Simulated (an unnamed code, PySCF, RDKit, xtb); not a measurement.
**CH11BO2Si3: ranking a sample of isomers**

Which of a sample of isomers of CH11BO2Si3 is the most stable in the gas at 298.15 K, and what are its properties? The sample is small against all isomers, and the most stable one of this formula need not be in it.

The funnel: GFN2-xTB relaxations, single points with a density functional, relaxations at r2SCAN-D4/def2-SVP, harmonic vibrations (at GFN2-xTB), and a last energy at a higher level. All values are calculated.

**1. Drawing up candidates**

Isomers were taken from a list of plausible structures; this is a sample, not all of them. That gives 5 candidates.

| label | SMILES | spin |
| --- | --- | --- |
| c338 | OB(O)C([SiH3])([SiH3])[SiH3] | singlet |
| c424 | COB[SiH2]O[SiH2][SiH3] | singlet |
| c522 | BC[SiH2]O[SiH2]O[SiH3] | singlet |
| c691 | O[SiH2]B[Si@H](O)C[SiH3] | singlet |
| c905 | OB(O)[SiH2]C[SiH2][SiH3] | singlet |

Candidates are built by distance geometry, with a force field where one applies, in up to four conformers (letters a to d).

**2. Cheap relaxation of all starts**

All 17 starts are relaxed the same way. One of them, c691c (taken from a list of plausible isomers, embedded by distance geometry and UFF), in full:

Contents of start.xyz:

```xyz
18
c691c
C      0.054172    -0.427712    -0.804186
B     -1.112989    -0.407479     2.096936
O      1.417240     0.361425     3.509646
O      1.002757    -2.309653     1.200005
Si    -0.037665     1.030815     2.824620
Si    -0.383672    -1.517279     0.639414
Si     0.635258    -1.453788    -2.210828
H      1.964049     0.132074     2.696477
H      0.368506     1.993212     1.769433
H     -0.762786     1.690025     3.910646
H     -2.181535    -0.612618     2.485070
H     -1.437593    -2.493377     0.259383
H      0.703819    -2.932367     1.887647
H      0.794309     0.316546    -0.490454
H     -0.879299     0.123855    -1.132911
H      1.813912    -2.188200    -1.793736
H     -0.404938    -2.416182    -2.602057
H      0.956447    -0.609716    -3.361320
```

Started as:

```sh
$ xtb start.xyz --gfn 2 --opt
```

Standard output, cut to the lines that bear on the results:

```text
* xtb version 6.7.1
[...]
          :  # basis functions                  57          :
[...]
          :  # electrons                        42          :
[...]
          :  Hamiltonian                  GFN2-xTB          :
[...]
          :  net charge                          0          :
          :  unpaired electrons                  0          :
[...]
   *** convergence criteria satisfied after 13 iterations ***
[...]
   *** GEOMETRY OPTIMIZATION CONVERGED AFTER 55 ITERATIONS ***
[...]
   *** convergence criteria satisfied after 3 iterations ***
[...]
         ::                     SUMMARY                     ::
         :::::::::::::::::::::::::::::::::::::::::::::::::::::
         :: total energy             -22.357132318948 Eh    ::
         :: gradient norm              0.000351094125 Eh/a0 ::
         :: HOMO-LUMO gap              1.867250397391 eV    ::
         ::.................................................::
         :: SCC energy               -22.551118331441 Eh    ::
         :: -> isotropic ES            0.093159997587 Eh    ::
         :: -> anisotropic ES          0.004636621883 Eh    ::
         :: -> anisotropic XC          0.002559027316 Eh    ::
         :: -> dispersion             -0.013897605201 Eh    ::
         :: repulsion energy           0.193986012493 Eh    ::
         :: add. restraining           0.000000000000 Eh    ::
         :: total charge              -0.000000000000 e     ::
         :::::::::::::::::::::::::::::::::::::::::::::::::::::
[...]
        21        2.0000           -0.3599569              -9.7949 (HOMO)
        22                         -0.2913367              -7.9277 (LUMO)
[...]
          | TOTAL ENERGY              -22.357132318948 Eh   |
          | GRADIENT NORM               0.000351094125 Eh/α |
          | HOMO-LUMO GAP               1.867250397391 eV   |
           -------------------------------------------------
[...]
```

**3. What the search left**

17 of the 17 relaxations converged. 17 distinct structures remain:

```
label  start                  SMILES after     spin  energy (kcal/mol)
c522a  drawn        BC[SiH2]O[SiH2]O[SiH3]  singlet                0.0
c522c  drawn        BC[SiH2]O[SiH2]O[SiH3]  singlet                0.0
c522b  drawn        BC[SiH2]O[SiH2]O[SiH3]  singlet                0.0
c522d  drawn        BC[SiH2]O[SiH2]O[SiH3]  singlet                1.4
c424a  drawn        COB[SiH2]O[SiH2][SiH3]  singlet               57.9
c424b  drawn        COB[SiH2]O[SiH2][SiH3]  singlet               58.0
c424d  drawn        COB[SiH2]O[SiH2][SiH3]  singlet               60.0
c424c  drawn        COB[SiH2]O[SiH2][SiH3]  singlet               60.5
c338a  drawn  OB(O)C([SiH3])([SiH3])[SiH3]  singlet               90.5
c691c  drawn      O[SiH2]B[Si@H](O)C[SiH3]  singlet              105.5
c691a  drawn      O[SiH2]B[Si@H](O)C[SiH3]  singlet              105.8
c905a  drawn      OB(O)[SiH2]C[SiH2][SiH3]  singlet              107.3
c905b  drawn      OB(O)[SiH2]C[SiH2][SiH3]  singlet              107.5
c691b  drawn      O[SiH2]B[Si@H](O)C[SiH3]  singlet              107.7
c905d  drawn      OB(O)[SiH2]C[SiH2][SiH3]  singlet              108.0
c691d  drawn      O[SiH2]B[Si@H](O)C[SiH3]  singlet              108.6
c905c  drawn      OB(O)[SiH2]C[SiH2][SiH3]  singlet              108.8
```

**4. Single points on the low minima**

A choice of the minima (the low ones first, few conformers of a pattern, up to a cap) and the lowest that fell apart get a single point at r2SCAN-D4/def2-SVP on the tight-binding geometry, and one at HF/STO-3G for comparison. The lowest singlets are also tried as triplets at the same geometry (label ending in t). The first, c522a:

Contents of input.yaml:

```yaml
crystal:
  periodic: [false, false, false]
  atoms:
    - symbol: C
      position_ang: [-2.084360, -1.753508, 0.541517]
    - symbol: B
      position_ang: [-2.362085, -0.244915, 0.371346]
    - symbol: O
      position_ang: [-0.053750, -0.855261, 2.491005]
    - symbol: O
      position_ang: [1.726089, -0.456648, 0.547452]
    - symbol: Si
      position_ang: [-1.218223, -1.952160, 2.241407]
    - symbol: Si
      position_ang: [1.144283, 0.092201, 1.949261]
    - symbol: Si
      position_ang: [1.681706, -1.417009, -0.757614]
    - symbol: H
      position_ang: [-1.594122, 0.441090, -0.186760]
    - symbol: H
      position_ang: [-3.332711, 0.233574, 0.821177]
    - symbol: H
      position_ang: [-1.417522, -2.172815, -0.211526]
    - symbol: H
      position_ang: [-2.975869, -2.376789, 0.586506]
    - symbol: H
      position_ang: [-2.126979, -1.721232, 3.364514]
    - symbol: H
      position_ang: [-0.589445, -3.276387, 2.299871]
    - symbol: H
      position_ang: [2.215002, -0.038144, 2.925435]
    - symbol: H
      position_ang: [0.596408, 1.418430, 1.711050]
    - symbol: H
      position_ang: [1.390081, -2.788402, -0.336471]
    - symbol: H
      position_ang: [0.653378, -0.913850, -1.667942]
    - symbol: H
      position_ang: [3.026698, -1.284990, -1.314471]
basis:
  gaussian: {orbitals: def2-SVP}
scf: {lower_state_search: "off"}
hamiltonian: {xc: {name: r2SCAN}, dispersion: d4}
```

Started as:

```sh
$ dft run input.yaml --threads 4 --pin off --max-ram 7830MiB --events-out events.jsonl --progress --plain --runs-dir runs
```

Standard output, cut to the lines that bear on the results:

```text
Warning: RAYON_NUM_THREADS=4 ignored (pool sized by the plan → 4); use --threads N
Functional definition: r2SCAN
  name "r2SCAN"
[...]
1824 factors; their error is unknown
[...]
mean field -29605.70749839 eV, -1087.9896830966 hartree, gradient 4.8e-6 eV, S^2 0.000000; 0 other end points of the search recorded, 0 dependent functions left out
reference -29605.70751253 eV, -1087.9896836163 hartree; 40, 40 occupied and 125, 125 virtual orbitals, 1824 factors
Total energy: -29605.84918665 eV, -1087.9948900442 hartree
Checks for a lower state left out: stability, starts, cluster_reference, orbital_swaps, neighbouring_geometries, increment
```

It took 2.1 s on 4 threads of Arm Neoverse V2, shared host; peak memory 0.24 GiB.

Relative energies in kcal/mol, each column from its lowest structure that stays in one piece:

| label | SMILES | spin | GFN2-xTB | HF/STO-3G | r2SCAN-D4/def2-SVP |
| --- | --- | --- | --- | --- | --- |
| c522a | BC[SiH2]O[SiH2]O[SiH3] | singlet | 0.0 | 0.8 | 0.0 |
| c522c | BC[SiH2]O[SiH2]O[SiH3] | singlet | 0.0 | 1.3 | 0.3 |
| c424a | COB[SiH2]O[SiH2][SiH3] | singlet | 57.9 | 0.0 | 38.8 |
| c424b | COB[SiH2]O[SiH2][SiH3] | singlet | 58.0 | 0.4 | 38.8 |
| c522at | BC[SiH2]O[SiH2]O[SiH3] | triplet | – | – | 112.7 |
| c424at | COB[SiH2]O[SiH2][SiH3] | triplet | – | – | 128.3 |

Measured from c522a, GFN2-xTB misplaces c424b by 19 kcal/mol against r2SCAN-D4/def2-SVP, so minima dropped on its energies alone could hide the lowest isomer.

[end of part 1 of 4]
